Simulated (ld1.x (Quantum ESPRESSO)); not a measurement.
# Au: related potentials compared

Aim: generate and test one potential in full, then change a few of its settings and see what happens to hardness, ghosts and transferability.

Program: ld1.x (Quantum ESPRESSO) 7.5. Reference atom: LDA (PZ), scalar-relativistic, spherical and spin-unpolarised. All values are calculated.

1 further run of the same task is left out (it didn't finish).

## Step 1: Settings

Typed settings, in words:

* element: gold (Au, Z = 79)
* type: PAW
* frozen core: [Kr] 4d10 4f14
* valence charge: 19
* reference configuration: 5s2 5p6 5d10 6s1 6p0
* partial waves: 5s (bound): rcut 1.25, rcutus 1.65 bohr; 6s (bound): rcut 1.25, rcutus 1.65 bohr; 5p (bound): rcut 1.55, rcutus 1.95 bohr; 6p (bound, empty): rcut 1.55, rcutus 1.95 bohr; 5d (bound): rcut 1.95, rcutus 2.64 bohr; 5d channel at 4.65 Ry: rcut 1.95, rcutus 2.64 bohr
* local potential: all-electron potential smoothed inside 1.35 bohr (lloc = -1)
* core correction: Bessel-smoothed model core inside 1.00 bohr
* augmentation charge: BESSEL, radius 1.10 bohr

The outer shells as boxes (Hund's rule for the drawing; the calculation is spin-unpolarised):

```
[Kr] core
4d [↑↓][↑↓][↑↓][↑↓][↑↓]
4f [↑↓][↑↓][↑↓][↑↓][↑↓][↑↓][↑↓]
5s [↑↓]
5p [↑↓][↑↓][↑↓]
5d [↑↓][↑↓][↑↓][↑↓][↑↓]
6s [↑ ]
6p [  ][  ][  ]
```

## Step 2: The first potential

Au.in

```
 &input
   title='Au', zed=79., rel=1, dft='PZ', iswitch=3,
   config='[Xe] 4f14 5d10 6s1 6p0',
   nld=3, rlderiv=2.85, eminld=-10.0, emaxld=5.0, deld=0.04
 /
 &inputp
   pseudotype=3, lpaw=.true., tm=.true., lloc=-1, rcloc=1.35,
   nlcc=.true., new_core_ps=.true., rcore=1.00,
   which_augfun='BESSEL', rmatch_augfun=1.10,
   file_pseudopw='Au.UPF', file_wfcaegen='ae.wfc', file_wfcncgen='nc.wfc', file_beta='beta', file_chi='chi', file_wfcusgen='us.wfc'
 /
6
5S  1  0   2.00   0.00  1.25  1.65  0.0
6S  2  0   1.00   0.00  1.25  1.65  0.0
5P  2  1   6.00   0.00  1.55  1.95  0.0
6P  3  1   0.00   0.00  1.55  1.95  0.0
5D  3  2  10.00   0.00  1.95  2.64  0.0
5D  3  2   0.00   4.65  1.95  2.64  0.0
 &test
   configts(1)='5s2 5p6 5d10 6s1 6p0'
 /
```

On the command line:

```console
$ ld1.x < Au.in > Au.out
```

Output in Au.out (without the banner and most projector matrices):

```text
     Program LD1 v.7.5
     --------------------------- All-electron run ----------------------------

     Au
     scalar relativistic calculation

     atomic number is 79.00
     dft =PZ   lsd =0 sic =0 latt =0  beta=0.20 tr2=1.0E-14
     Exchange-correlation= PZ
                           (   1   1   0   0   0   0   0)
     mesh =1279 r(mesh) = 100.03820 a.u. xmin = -7.00 dx = 0.01250
     1 Ry =  13.60569312 eV, c = 137.03599908

     n l     nl                  e(Ry)          e(Ha)          e(eV)
     1 0     1S 1( 2.00)     -5933.0796     -2966.5398    -80723.6610
     2 0     2S 1( 2.00)     -1046.9172      -523.4586    -14244.0335
     2 1     2P 1( 6.00)      -905.3134      -452.6567    -12317.4162
     3 0     3S 1( 2.00)      -247.0751      -123.5376     -3361.6284
     3 1     3P 1( 6.00)      -206.0142      -103.0071     -2802.9658
     4 0     4S 1( 2.00)       -53.5796       -26.7898      -728.9881
     4 1     4P 1( 6.00)       -40.1131       -20.0566      -545.7669
     3 2     3D 1(10.00)      -162.1082       -81.0541     -2205.5946
     5 0     5S 1( 2.00)        -7.9952        -3.9976      -108.7801
     5 1     5P 1( 6.00)        -4.4144        -2.2072       -60.0614
     4 2     4D 1(10.00)       -23.9517       -11.9758      -325.8790
     4 3     4F 1(14.00)        -5.9970        -2.9985       -81.5932
     5 2     5D 1(10.00)        -0.5231        -0.2615        -7.1170
     6 0     6S 1( 1.00)        -0.4476        -0.2238        -6.0902
     6 1     6P 1( 0.00)        -0.0652        -0.0326        -0.8866

     final scf error:  8.5E-15 reached in  42 iterations

     Etot =  -38002.740594 Ry,  -19001.370297 Ha, -517053.626353 eV

     Ekin =   42520.902916 Ry,   21260.451458 Ha,  578526.356382 eV
     Encl =  -94590.593079 Ry,  -47295.296540 Ha,-1286970.581760 eV
     Eh   =   14770.572661 Ry,    7385.286330 Ha,  200963.878873 eV
     Exc  =    -703.623091 Ry,    -351.811545 Ha,   -9573.279848 eV

     normalization and overlap integrals

     s(1S/1S) =  1.000000  <r> =   0.0169  <r2> =    0.0004  r(max) =   0.0104
     s(2S/2S) =  1.000000  <r> =   0.0712  <r2> =    0.0060  r(max) =   0.0604
     s(2P/2P) =  1.000000  <r> =   0.0643  <r2> =    0.0050  r(max) =   0.0501
     s(3S/3S) =  1.000000  <r> =   0.1840  <r2> =    0.0387  r(max) =   0.1704
     s(3P/3P) =  1.000000  <r> =   0.1852  <r2> =    0.0398  r(max) =   0.1683
     s(4S/4S) =  1.000000  <r> =   0.4073  <r2> =    0.1872  r(max) =   0.3841
     s(4P/4P) =  1.000000  <r> =   0.4339  <r2> =    0.2140  r(max) =   0.4038
     s(3D/3D) =  1.000000  <r> =   0.1677  <r2> =    0.0329  r(max) =   0.1378
     s(5S/5S) =  1.000000  <r> =   0.9257  <r2> =    0.9621  r(max) =   0.8441
     s(5P/5P) =  1.000000  <r> =   1.0720  <r2> =    1.3018  r(max) =   0.9565
     s(4D/4D) =  1.000000  <r> =   0.4586  <r2> =    0.2431  r(max) =   0.4088
     s(4F/4F) =  1.000000  <r> =   0.4987  <r2> =    0.3016  r(max) =   0.3746
     s(5D/5D) =  1.000000  <r> =   1.6216  <r2> =    3.1921  r(max) =   1.2129
     s(6S/6S) =  1.000000  <r> =   2.8367  <r2> =    9.2716  r(max) =   2.3234
     s(6P/6P) =  1.000000  <r> =   4.7661  <r2> =   27.5522  r(max) =   3.5098

     ------------------------ End of All-electron run ------------------------

     --------------------- Generating PAW atomic setup --------------------

      Generating local potential from pseudized AE potential:
      Matching radius rcloc =   1.3500

      Local pseudo, rcloc= 1.357 Estimated cut-off energy=    13.84 Ry

      Computing core charge for nlcc:

       r > 1.01 : true rho core
      Core charge pseudized with two Bessel functions
      Integrated core pseudo-charge :  11.85
      Wfc-us  5S rcutus= 1.658  Estimated cut-off energy=    20.83 Ry
      Wfc-us  6S rcutus= 1.658  Estimated cut-off energy=    42.17 Ry
      Wfc-us  5P rcutus= 1.926  Estimated cut-off energy=    23.70 Ry
      Wfc-us  6P rcutus= 1.926  Estimated cut-off energy=    44.13 Ry
      Wfc-us  5D rcutus= 2.666  Estimated cut-off energy=    16.80 Ry
      Wfc-us  5D rcutus= 2.666  Estimated cut-off energy=    20.24 Ry

     Required augmentation: BESSEL   radius:    1.100000
     Suggested rho cutoff for augmentation:  80.39 Ry

     Estimated PAW energy = -941.474749 Ryd

     The PAW screened D coefficients
    12.38159     9.68938     0.00000     0.00000     0.00000     0.00000
     9.68938     5.89154     0.00000     0.00000     0.00000     0.00000
     0.00000     0.00000    -0.36937     2.04752     0.00000     0.00000
     0.00000     0.00000     2.04752     1.23243     0.00000     0.00000
     0.00000     0.00000     0.00000     0.00000    -0.46098     0.13968
     0.00000     0.00000     0.00000     0.00000     0.13968     0.66366

     The PAW descreened D coefficients (US)
     8.37639     0.63723     0.00000     0.00000     0.00000     0.00000
     0.63723    -0.85408     0.00000     0.00000     0.00000     0.00000
     0.00000     0.00000    12.22425    -2.29363     0.00000     0.00000
     0.00000     0.00000    -2.29363    -2.86887     0.00000     0.00000
     0.00000     0.00000     0.00000     0.00000    17.50586     8.34491
     0.00000     0.00000     0.00000     0.00000     8.34491     1.09949

     ------------------- End of pseudopotential generation -------------------

     [... the all-electron block is printed once more ...]


     Computing logarithmic derivative in   2.85571
     Computing logarithmic derivative in   2.85571
     Computing the partial wave expansion
     R is outside the sphere for l=    0 j= 0.00
     R is outside the sphere for l=    0 j= 0.00
     R is outside the sphere for l=    1 j= 0.00
     R is outside the sphere for l=    1 j= 0.00
     R is outside the sphere for l=    2 j= 0.00
     R is outside the sphere for l=    2 j= 0.00

     ---------------------- Testing the pseudopotential ----------------------

     Au
     scalar relativistic calculation

     atomic number is 79.00   valence charge is 19.00
     dft = SLA  PZ   NOGX NOGC   lsd =0 sic =0 latt =0  beta=0.20 tr2=1.0E-14
     mesh =1279 r(mesh) = 100.03820 xmin = -7.00 dx = 0.01250

     n l     nl             e AE (Ry)        e PS (Ry)    De AE-PS (Ry)
     1 0     5S   1( 2.00)       -7.99519       -7.99515       -0.00003
     2 1     5P   1( 6.00)       -4.41443       -4.41440       -0.00003
     3 2     5D   1(10.00)       -0.52309       -0.52307       -0.00002
     2 0     6S   1( 1.00)       -0.44762       -0.44762       -0.00000
     3 1     6P   1( 0.00)       -0.06516       -0.06516       -0.00000

     eps = 4.4E-17  iter =  8

     Etot =  -38002.740594 Ry,  -19001.370297 Ha, -517053.626353 eV
     Etotps =  -941.474707 Ry,    -470.737354 Ha,  -12809.415948 eV

     Ekin =     464.066555 Ry,     232.033278 Ha,    6313.947142 eV
     Encl =    -935.536289 Ry,    -467.768144 Ha,  -12728.619652 eV
     Ehrt =     233.618248 Ry,     116.809124 Ha,    3178.538185 eV
     Ecxc =    -703.623221 Ry,    -351.811611 Ha,   -9573.281622 eV
     (Ecc =     -31.080712 Ry,     -15.540356 Ha,    -422.874631 eV)

     ---------------------- End of pseudopotential test ----------------------
```

Run time: 1.6 s. Hardware: 1 thread, shared host. This counts the later configuration tests of the new file too.

Partial waves on a coarse radial grid (AE all-electron, PS pseudo):

```
r (bohr)    5d AE   5d PS    6p AE    6p PS
   0.132   0.2406  0.0010   0.0745   0.0395
   0.264  -0.2872  0.0080  -0.0709   0.1462
   0.396  -0.3804  0.0259  -0.0902   0.2884
   0.528  -0.0890  0.0581   0.0227   0.4246
   0.660   0.2675  0.1057   0.1269   0.5163
   0.792   0.5501  0.1674   0.1745   0.5391
   0.924   0.7313  0.2398   0.1692   0.4887
   1.056   0.8258  0.3175   0.1283   0.3802
   1.188   0.8577  0.3942   0.0682   0.2404
   1.320   0.8487  0.4636   0.0006   0.0984
   1.452   0.8148  0.5199  -0.0673  -0.0243
   1.584   0.7673  0.5589  -0.1314  -0.1188
   1.716   0.7133  0.5787  -0.1900  -0.1883
   1.848   0.6574  0.5792  -0.2420  -0.2420
   1.980   0.6022  0.5627  -0.2876  -0.2876
   2.112   0.5495  0.5330  -0.3269  -0.3269
   2.244   0.4999  0.4949  -0.3605  -0.3605
   2.376   0.4539  0.4531  -0.3887  -0.3887
   2.508   0.4116  0.4116  -0.4123  -0.4123
   2.640   0.3728  0.3728  -0.4315  -0.4315
   2.772   0.3375  0.3375  -0.4470  -0.4470
   2.904   0.3054  0.3054  -0.4590  -0.4590
   3.036   0.2763  0.2763  -0.4681  -0.4681
   3.168   0.2498  0.2498  -0.4746  -0.4746
   3.300   0.2259  0.2259  -0.4787  -0.4787
   3.432   0.2043  0.2043  -0.4807  -0.4807
```

(Continued in part 2 of 2.)
